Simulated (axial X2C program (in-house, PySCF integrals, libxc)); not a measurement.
# ReSe²⁺: bond curves with and without spin–orbit coupling

What are the state, bond length, wavenumber and bond energy of ReSe²⁺, and what does spin–orbit coupling change?

Method: all-electron X2C, Re dyall-v2z, Se dyall-v2z; program: an in-house X2C program for linear molecules on PySCF integrals.

All values are calculated.

### 1 Input

task.json reads:

```json
{
 "zs": [
  75,
  34
 ],
 "q": 2,
 "bas": [
  "dyall-v2z",
  "dyall-v2z"
 ],
 "levels": [
  "PBE0",
  "HF",
  "r2SCAN",
  "TPSSh"
 ],
 "cc": false,
 "r0": 2.26,
 "npts": 10,
 "nst": 2,
 "ntry": 6
}
```

Keys: zs atomic numbers; q charge; bas basis sets; levels methods (HF also brings MP2); cc coupled cluster on or off; r0 starting distance in Å; npts points asked for on the curve; nst determinants followed; ntry starts of the search.

The run is started by

```sh
> python so2c.py task.json out
```

Spin-free means the one-electron spin-free X2C Hamiltonian; two-component (2c) means X2C with spin–orbit coupling and atomic mean-field two-electron Coulomb and Gaunt terms. Basis: Re dyall-v2z contracted to [11s12p9d6f], Se dyall-v2z contracted to [7s8p5d]; Gaussian nuclei, density fitting. Masses: Re 186.956 u, Se 79.917 u.

Notation: σ, π±, δ± give the projection m of an orbital's angular momentum (0, ±1, ±2), α and β its spin, Λ and M_S the sums; ω is the projection of a spinor's total angular momentum and Ω the sum. Logs are in hartree.

The results follow Hamiltonian by Hamiltonian and level by level.

### 2 Search for the lowest determinant

Determinants are compared with PBE0 at 2.260 Å.

Spin-free determinants:

```tsv
ΔE (eV)	state	open shells
0.00	M_S = 3/2, Λ = 0	beyond closed shells: σα, δ+α, δ-α
1.83	M_S = 3/2, Λ = 1	beyond closed shells: π+α, δ+α, δ-α
1.94	M_S = 5/2, Λ = 0	beyond closed shells: σα, π+α, π+β, 2 × π-α, δ+α, δ-α
1.94	M_S = 5/2, Λ = 2	beyond closed shells: σα, 2 × π+α, π+β, π-α, δ+α, δ-α
2.13	M_S = 1/2, Λ = 2	beyond closed shells: δ+α, δ+β, δ-α
2.21	M_S = 1/2, Λ = 1	beyond closed shells: π+β, δ+α, δ-α
2.50	M_S = 7/2, Λ = 0	beyond closed shells: σα, 2 × π+α, 2 × π-α, δ+α, δ-α
```

Two-component determinants:

```tsv
ΔE (eV)	state	open shells
0.00	Ω = 3/2	excess of +ω over −ω: ω = 1/2, ω = -3/2, ω = 5/2
1.51	Ω = 1/2	excess of +ω over −ω: ω = 1/2
1.57	Ω = 1/2	excess of +ω over −ω: ω = -1/2, ω = -3/2, ω = 5/2
1.61	Ω = 5/2	excess of +ω over −ω: ω = 5/2
1.74	Ω = 5/2	excess of +ω over −ω: ω = 5/2
1.93	Ω = 9/2	excess of +ω over −ω: ω = 1/2, ω = 3/2, ω = 5/2
2.39	Ω = 1/2	excess of +ω over −ω: 2 × ω = -1/2, ω = 3/2
```

### 3 PBE0, spin-free

State followed: M_S = 3/2, Λ = 0 (beyond closed shells: σα, δ+α, δ-α). The scan is laid around 2.267 Å, a first estimate of the minimum, and this SCF restarts from the orbitals of the search.

Output at 2.267 Å:

```text
spin-free X2C-1e  PBE0
basis functions 190  fitting functions 1154  grid points 5800
iter        total energy     max residual
   1     -19122.383492183     6.37e-01
   2     -19122.393734749     7.04e-04
   3     -19122.393737845     5.58e-04
   4     -19122.393740172     3.19e-04
   5     -19122.393742468     1.39e-04
   6     -19122.393742986     4.70e-05
   7     -19122.393743139     3.61e-05
   8     -19122.393743255     9.80e-06
   9     -19122.393743259     2.55e-06
  10     -19122.393743260     4.47e-07
converged
one-electron -27412.16318502  Coulomb 8118.98451347  exact exchange -104.44950746  xc functional -320.00239170  nuclear repulsion 595.23682746
```

Along the bond, energies from the lowest point:

| R (Å) | E (eV) | μ (D) | HOMO (eV) | LUMO (eV) | iterations |
| --- | --- | --- | --- | --- | --- |
| 2.131 | 0.0873 | 0.01 | -20.80 | -16.77 | 12 |
| 2.199 | 0.0053 | 0.05 | -20.76 | -16.75 | 12 |
| 2.267 | 0.0000 | 0.11 | -20.71 | -16.69 | 10 |
| 2.346 | 0.0528 | 0.20 | -20.64 | -16.60 | 11 |
| 2.426 | 0.1435 | 0.30 | -20.56 | -16.50 | 11 |
| 2.528 | 0.2894 | 0.45 | -20.45 | -16.35 | 11 |

Dipoles are positive if Se is the positive end and refer to the centre of mass.

Outer orbitals at the reference distance:

| symmetry | occupied | ε (eV) | atomic character |
| --- | --- | --- | --- |
| σβ | yes | -33.80 | 75% Se s, 9% Re p, 8% Re d |
| σα | yes | -32.08 | 71% Se s, 10% Re d, 9% Re p |
| σα | yes | -23.09 | 47% Re d, 40% Se p, 8% Se s |
| σβ | yes | -22.76 | 65% Se p, 18% Re d, 8% Re s |
| π+α | yes | -22.31 | 84% Re d, 14% Se p |
| π-α | yes | -22.31 | 84% Re d, 14% Se p |
| δ+α | yes | -21.85 | 100% Re d |
| δ-α | yes | -21.85 | 100% Re d |
| π-β | yes | -21.77 | 75% Se p, 18% Re d, 4% Re f |
| π+β | yes | -21.77 | 75% Se p, 18% Re d, 4% Re f |
| σα | yes | -20.71 | 49% Re s, 31% Re d, 19% Se p |
| π-α | no | -16.69 | 70% Se p, 18% Re d, 8% Re p |
| π+α | no | -16.69 | 70% Se p, 18% Re d, 8% Re p |
| π-β | no | -15.62 | 81% Re d, 15% Se p, 3% Se d |
| π+β | no | -15.62 | 81% Re d, 15% Se p, 3% Se d |

PBE0 fields in the half plane through the axis: z from -2.4 to 4.5 Å across, distance from the axis 0.15 to 2.25 Å upwards; Re lies at z = 0 and Se at z = 2.267 Å; the ELF is damped to zero where the density is low.

log10 density (e/bohr³). Ten even steps from '0' (-5.33 ) to '9' (1.81 ):
```
001122223333332222221100
011223333333333333322210
012233444444444444333221
112334455544444444443321
122344555555555555544322
123345666665556666554332
123455677766666776654432
123456789876667997655432
```

ELF. Ten even steps from ' ' (0.00 ) to '@' (0.90 ):
```
                                                
          ....::::::::::::::....::::....        
        ..::::--------================--..      
        ..::--====----==******########**--..    
          ::--++++==--==**%%%%##%%@@@@%%**--    
        ..::==******====##%%**----**@@@@%%==..  
        ..--**++--++++--##**..====::##@@@@**::  
        ::++**++::++**--**==--##++====@@@@##::  
```

Re = 2.238 Å, ωe = 246.3 cm⁻¹, Be = 0.06012 cm⁻¹, De = -1.87 eV, μ = 0.08 D. ⟨S²⟩ = 4.62 against 3.75 for a pure state, so this determinant mixes spins.

### 4 HF, spin-free

Output at 2.267 Å:

```text
spin-free X2C-1e  HF
basis functions 190  fitting functions 1154  grid points 5800
iter        total energy     max residual
   1     -19115.739873946     8.90e-01
   2     -19115.809245174     2.04e-02
   3     -19115.819022670     2.25e-02
   4     -19115.822269084     5.05e-03
   5     -19115.824713500     3.33e-03
   6     -19115.825593716     1.03e-03
   7     -19115.825669100     3.40e-04
   8     -19115.825675355     1.55e-04
   9     -19115.825676725     9.91e-05
  10     -19115.825677067     4.25e-05
  11     -19115.825677136     1.05e-05
  12     -19115.825677142     3.50e-06
  13     -19115.825677143     1.58e-06
converged
one-electron -27415.56658855  Coulomb 8122.71530030  exact exchange -418.21121635  xc functional 0.00000000  nuclear repulsion 595.23682746
```

No constants are quoted: the lowest point is the long end of the scan.

### 5 r2SCAN, spin-free

Output at 2.267 Å:

```text
spin-free X2C-1e  r2SCAN
basis functions 190  fitting functions 1154  grid points 5800
iter        total energy     max residual
   1     -19122.973087926     2.76e-01
   2     -19122.978336505     1.04e-02
   3     -19122.977962748     1.51e-02
   4     -19122.978270707     4.31e-03
   5     -19122.978529046     1.93e-03
   6     -19122.978641790     3.95e-04
   7     -19122.978648990     1.03e-04
   8     -19122.978650170     4.13e-05
   9     -19122.978650240     4.22e-06
  10     -19122.978650241     2.53e-06
converged
one-electron -27411.31481300  Coulomb 8118.11416166  exact exchange 0.00000000  xc functional -425.01482636  nuclear repulsion 595.23682746
```

Re = 2.209 Å, ωe = 282.6 cm⁻¹, ωexe = 1.54 cm⁻¹, Be = 0.06171 cm⁻¹, De = -1.64 eV, μ = 0.11 D. ⟨S²⟩ = 4.38 against 3.75 for a pure state, so this determinant mixes spins.

### 6 TPSSh, spin-free

The SCF at the reference distance of 2.267 Å:

```text
spin-free X2C-1e  TPSSh
basis functions 190  fitting functions 1154  grid points 5800
iter        total energy     max residual
   1     -19122.256261875     2.80e-01
   2     -19122.258293937     1.64e-02
   3     -19122.253676545     2.79e-02
   4     -19122.255629676     1.30e-02
   5     -19122.259656918     1.24e-03
   6     -19122.259706965     8.34e-04
   7     -19122.259743035     1.21e-04
   8     -19122.259750631     2.51e-05
   9     -19122.259750688     1.11e-05
  10     -19122.259750692     1.54e-06
  11     -19122.259750692     7.21e-07
converged
one-electron -27410.00665912  Coulomb 8116.73600951  exact exchange -41.76727114  xc functional -382.45865740  nuclear repulsion 595.23682746
```

Re = 2.196 Å, ωe = 297.5 cm⁻¹, Be = 0.06242 cm⁻¹, De = -1.44 eV, μ = 0.07 D. ⟨S²⟩ = 4.24 against 3.75 for a pure state, so this determinant mixes spins.

### 7 MP2, spin-free

Correlated methods: 11 electrons correlated (frozen shells, counted by type: Re 5 s, 4 p, 2 d, 1 f; Se 3 s, 2 p, 1 d), 171 virtual spinors in MP2.

MP2: No constants are quoted: the lowest point is the long end of the scan.

### 8 A higher determinant, spin-free

State: M_S = 3/2, Λ = 1 (beyond closed shells: π+α, δ+α, δ-α).

Output at the reference distance:

```text
spin-free X2C-1e  PBE0
basis functions 190  fitting functions 1154  grid points 5800
iter        total energy     max residual
   1     -19122.316514991     6.31e-01
   2     -19122.326337793     6.88e-04
   3     -19122.326310129     1.44e-03
   4     -19122.326342078     4.04e-04
   5     -19122.326345100     1.01e-04
   6     -19122.326345352     7.28e-05
   7     -19122.326345515     2.23e-05
   8     -19122.326345674     2.53e-05
   9     -19122.326345731     5.91e-06
  10     -19122.326345735     3.25e-06
  11     -19122.326345736     1.59e-06
converged
one-electron -27413.51291940  Coulomb 8120.38443980  exact exchange -104.43657894  xc functional -319.99811465  nuclear repulsion 595.23682746
```

```
R (Å)  E above the lowest PBE0 point (eV)
2.131                               1.930
2.199                               1.822
2.267                               1.834
2.346                               1.949
2.426                               2.131
2.528                               2.414
```

Re = 2.224 Å, ωe = 329 cm⁻¹, ωexe = 1.05 cm⁻¹, Be = 0.06087 cm⁻¹, μ = -1.32 D. Te = 1.82 eV.

### 9 The spin-free curves together

Energy (eV) of the followed determinant, spin-free, from each level's lowest point:

| R (Å) | PBE0 | HF | MP2 (spin-contaminated) | r2SCAN | TPSSh |
| --- | --- | --- | --- | --- | --- |
| 2.131 | 0.087 | 1.276 | 0.499 | 0.059 | 0.046 |
| 2.199 | 0.005 | 0.854 | 0.288 | 0.000 | 0.000 |
| 2.267 | 0.000 | 0.543 | 0.147 | 0.024 | 0.038 |
| 2.346 | 0.053 | 0.288 | 0.048 | 0.113 | 0.142 |
| 2.426 | 0.143 | 0.121 | 0.002 | 0.240 | 0.278 |
| 2.528 | 0.289 | 0.000 | 0.000 | 0.427 | 0.471 |

### 10 PBE0, 2c

State followed: Ω = 3/2 (excess of +ω over −ω: ω = 1/2, ω = -3/2, ω = 5/2). The scan is laid around 2.267 Å, a first estimate of the minimum, and this SCF restarts from the orbitals of the search.

The SCF at the reference distance of 2.267 Å:

```text
two-component X2C + atomic mean field  PBE0
basis functions 190  fitting functions 1154  grid points 5800
iter        total energy     max residual
   1     -19120.858464657     6.36e-01
   2     -19120.868720229     7.05e-04
   3     -19120.868723721     5.08e-04
   4     -19120.868725376     3.08e-04
   5     -19120.868727524     1.34e-04
   6     -19120.868727990     4.43e-05
   7     -19120.868728123     3.47e-05
   8     -19120.868728227     9.61e-06
   9     -19120.868728232     2.29e-06
  10     -19120.868728232     8.06e-07
converged
one-electron -27392.04449172  Coulomb 8115.87818913  exact exchange -104.41357682  xc functional -319.94014212  nuclear repulsion 595.23682746  atomic mean-field constant -15.58553416
```

Along the bond, energies from the lowest point:

```csv
R (Å),E (eV),μ (D),HOMO (eV),LUMO (eV),iterations
2.131,0.1062,0.00,-20.78,-16.97,13
2.199,0.0140,0.04,-20.74,-16.93,13
2.267,0.0000,0.10,-20.69,-16.87,10
2.346,0.0446,0.19,-20.62,-16.77,12
2.426,0.1287,0.29,-20.54,-16.65,11
2.528,0.2681,0.44,-20.43,-16.50,11
```

Dipoles are positive if Se is the positive end and refer to the centre of mass.

Outer spinors at the reference distance:

```tsv
ω	occupied	ε (eV)	atomic character	λ mixture
-1/2	yes	-33.79	75% Se s, 9% Re p, 8% Re d	100% σ
1/2	yes	-32.07	71% Se s, 10% Re d, 9% Re p	100% σ
1/2	yes	-23.10	48% Re d, 40% Se p, 8% Se s	99% σ, 1% π
-1/2	yes	-22.82	55% Se p, 30% Re d, 6% Re s	86% σ, 14% π
-1/2	yes	-22.43	72% Re d, 24% Se p	86% π, 14% σ
-3/2	yes	-22.27	96% Re d, 4% Se p	92% δ, 8% π
3/2	yes	-22.15	83% Re d, 14% Se p	99% π, 1% δ
1/2	yes	-21.94	74% Se p, 19% Re d, 3% Re f	98% π, 2% σ
-3/2	yes	-21.57	71% Se p, 22% Re d, 3% Re f	93% π, 7% δ
5/2	yes	-21.44	100% Re d	100% δ
1/2	yes	-20.69	48% Re s, 29% Re d, 22% Se p	97% σ, 3% π
-1/2	no	-16.87	70% Se p, 17% Re d, 9% Re p	98% π, 2% σ
3/2	no	-16.55	68% Se p, 21% Re d, 7% Re p	95% π, 5% δ
1/2	no	-15.79	78% Re d, 15% Se p, 2% Re s	96% π, 4% σ
3/2	no	-15.49	97% Re d, 2% Se p	94% δ, 6% π
```

PBE0 fields in the half plane through the axis: z from -2.4 to 4.5 Å across, distance from the axis 0.15 to 2.25 Å upwards; Re lies at z = 0 and Se at z = 2.267 Å; the ELF is damped to zero where the density is low.

log10 density (e/bohr³). Ten even steps from ' ' (-5.33 ) to '@' (1.81 ):
```
    ....::::::::------------::::::::::::....    
  ....::::----------------------------::::::..  
  ..::::----========================------::::..
....::----======++++====================----::..
..::::--====++++++++++++++++++++++++++====--::::
..::----==++**********++++++********++++==----::
..::--==++++**######**********####****++====--::
..::--==++**##%%@@%%##******##@@@@##**++++==--::
```

ELF. Ten even steps from '0' (0.00 ) to '9' (0.90 ):
```
000000000000000000000000
000001122222221122110000
000002233334444444431000
000012344334666777763100
000002355434688789986200
000012466644786336998410
000013653553761442799620
000025653563643754499720
```

Re = 2.248 Å, ωe = 241.3 cm⁻¹, Be = 0.05958 cm⁻¹, De = -1.91 eV, μ = 0.08 D.

### 11 HF, 2c

The SCF at the reference distance of 2.267 Å:

```text
two-component X2C + atomic mean field  HF
basis functions 190  fitting functions 1154  grid points 5800
iter        total energy     max residual
   1     -19114.169316554     8.87e-01
   2     -19114.238574568     2.03e-02
   3     -19114.248135694     2.26e-02
   4     -19114.251332288     5.03e-03
   5     -19114.253723367     3.34e-03
   6     -19114.254615638     1.07e-03
   7     -19114.254707812     5.89e-04
   8     -19114.254723991     4.32e-04
   9     -19114.254731742     2.99e-04
  10     -19114.254736246     1.66e-04
  11     -19114.254738128     6.06e-05
  12     -19114.254738458     2.48e-05
  13     -19114.254738529     1.69e-05
  14     -19114.254738556     1.30e-05
  15     -19114.254738564     7.22e-06
  16     -19114.254738566     3.22e-06
  17     -19114.254738567     1.06e-06
converged
one-electron -27395.39644930  Coulomb 8119.55531517  exact exchange -418.06489773  xc functional 0.00000000  nuclear repulsion 595.23682746  atomic mean-field constant -15.58553416
```

No constants are quoted: the lowest point is the long end of the scan.

### 12 r2SCAN, 2c

The SCF at the reference distance of 2.267 Å:

```text
two-component X2C + atomic mean field  r2SCAN
basis functions 190  fitting functions 1154  grid points 5800
iter        total energy     max residual
   1     -19121.393167706     2.77e-01
   2     -19121.399113416     1.05e-02
   3     -19121.398779654     1.54e-02
   4     -19121.399176752     3.49e-03
   5     -19121.399303358     1.99e-03
   6     -19121.399413947     3.68e-04
   7     -19121.399419762     9.48e-05
   8     -19121.399420753     3.56e-05
   9     -19121.399420817     3.94e-06
  10     -19121.399420817     2.64e-06
converged
one-electron -27391.14822011  Coulomb 8114.96054188  exact exchange 0.00000000  xc functional -424.86303589  nuclear repulsion 595.23682746  atomic mean-field constant -15.58553416
```

Re = 2.215 Å, ωe = 279.0 cm⁻¹, ωexe = 1.5 cm⁻¹, Be = 0.06139 cm⁻¹, De = -1.66 eV, μ = 0.12 D.

### 13 TPSSh, 2c

Output at 2.267 Å:

```text
two-component X2C + atomic mean field  TPSSh
basis functions 190  fitting functions 1154  grid points 5800
iter        total energy     max residual
   1     -19120.716371781     2.79e-01
   2     -19120.718408803     1.64e-02
   3     -19120.713909987     2.79e-02
   4     -19120.715958227     1.27e-02
   5     -19120.719751149     1.21e-03
   6     -19120.719797527     8.23e-04
   7     -19120.719831041     1.21e-04
   8     -19120.719837932     2.16e-05
   9     -19120.719837981     1.02e-05
  10     -19120.719837984     2.12e-06
  11     -19120.719837985     9.44e-07
converged
one-electron -27389.88580617  Coulomb 8113.62851830  exact exchange -41.75307264  xc functional -382.36077078  nuclear repulsion 595.23682746  atomic mean-field constant -15.58553416
```

Re = 2.205 Å, ωe = 289.9 cm⁻¹, ωexe = 1.8 cm⁻¹, Be = 0.06193 cm⁻¹, De = -1.49 eV, μ = 0.08 D.

### 14 Correlated methods, 2c

Correlated methods: 11 electrons correlated (frozen shells, counted by type: Re 5 s, 4 p, 2 d, 1 f; Se 3 s, 2 p, 1 d), 171 virtual spinors in MP2.

MP2: No constants are quoted: the lowest point is the long end of the scan.

### 15 A higher determinant, 2c

State: Ω = 1/2 (excess of +ω over −ω: ω = 1/2).

Output at the reference distance:

```text
two-component X2C + atomic mean field  PBE0
basis functions 190  fitting functions 1154  grid points 5800
iter        total energy     max residual
   1     -19120.802781519     6.32e-01
   2     -19120.812977292     7.04e-04
   3     -19120.812973865     8.91e-04
   4     -19120.812980249     5.40e-04
   5     -19120.812986725     1.82e-04
   6     -19120.812988130     8.14e-05
   7     -19120.812988945     7.31e-05
   8     -19120.812990519     3.56e-05
   9     -19120.812990698     1.06e-05
  10     -19120.812990713     7.10e-06
  11     -19120.812990718     4.15e-06
  12     -19120.812990720     1.94e-06
converged
one-electron -27391.87032387  Coulomb 8115.63320926  exact exchange -104.37060345  xc functional -319.85656595  nuclear repulsion 595.23682746  atomic mean-field constant -15.58553416
```

```
R (Å)  E above the lowest PBE0 point (eV)
2.131                               1.392
2.199                               1.420
2.267                               1.517
2.346                               1.665
2.426                               1.829
2.528                               2.043
```

No constants are quoted: the lowest point is the short end of the scan.

### 16 The 2c curves together

Energy (eV) of the followed determinant, 2c, from each level's lowest point:

| R (Å) | PBE0 | HF | MP2 (spin-contaminated) | r2SCAN | TPSSh |
| --- | --- | --- | --- | --- | --- |
| 2.131 | 0.106 | 1.290 | 0.525 | 0.067 | 0.057 |
| 2.199 | 0.014 | 0.864 | 0.308 | 0.000 | 0.000 |
| 2.267 | 0.000 | 0.551 | 0.161 | 0.017 | 0.028 |
| 2.346 | 0.045 | 0.293 | 0.057 | 0.101 | 0.122 |
| 2.426 | 0.129 | 0.124 | 0.006 | 0.223 | 0.251 |
| 2.528 | 0.268 | 0.000 | 0.000 | 0.407 | 0.437 |

The whole job took 6.4 min on 1 thread, shared host.

### 17 Results

Lowest determinant that the search found at its distance (another Ω component may lie lower), spin-free: M_S = 3/2, Λ = 0 (beyond closed shells: σα, δ+α, δ-α).

Lowest determinant that the search found at its distance (another Ω component may lie lower), 2c: Ω = 3/2 (excess of +ω over −ω: ω = 1/2, ω = -3/2, ω = 5/2).

```csv
Hamiltonian,level,Re (Å),ωe (cm⁻¹),De (eV),μ (D)
spin-free,PBE0,2.238,246.3,-1.87,0.08
spin-free,r2SCAN,2.209,282.6,-1.64,0.11
spin-free,TPSSh,2.196,297.5,-1.44,0.07
2c,PBE0,2.248,241.3,-1.91,0.08
2c,r2SCAN,2.215,279.0,-1.66,0.12
2c,TPSSh,2.205,289.9,-1.49,0.08
```

Dipoles are positive if Se is the positive end and refer to the centre of mass. No constants: spin-free HF (the lowest point is the long end of the scan); spin-free MP2 (the lowest point is the long end of the scan); 2c HF (the lowest point is the long end of the scan); 2c MP2 (the lowest point is the long end of the scan). Spin-free ⟨S²⟩ is off its pure value at PBE0 4.62, r2SCAN 4.38, TPSSh 4.24.

Time per point (s) on 1 thread, shared host (2c runs); the times are rough: PBE0 3.5, r2SCAN 1.7, TPSSh 3.5.

At PBE0, going from spin-free to two-component changes Re by +10 mÅ, ωe by -2.0 %, which is small (part of it comes from the scalar share of the two-electron terms). It costs about 1.8 times the time. De moves by -0.04 eV; both De rest on single-determinant atoms, which can miss part of an open shell's spin–orbit lowering.

De refers to Re+ + Se+, the ground-state fragments, which need not be this curve's own limit. The state is a single determinant with fixed occupations, the lowest that a limited PBE0 search found. Dissociation energies refer to the lowest single-determinant-based atoms at the same level and basis. Density functionals use the spin component along the axis (collinear). The meta-GGAs lack a current-density term, which matters for open shells with orbital currents, atoms included. With several unpaired electrons one determinant need not be a pure state. The spin-free determinant is spin-contaminated at some levels.
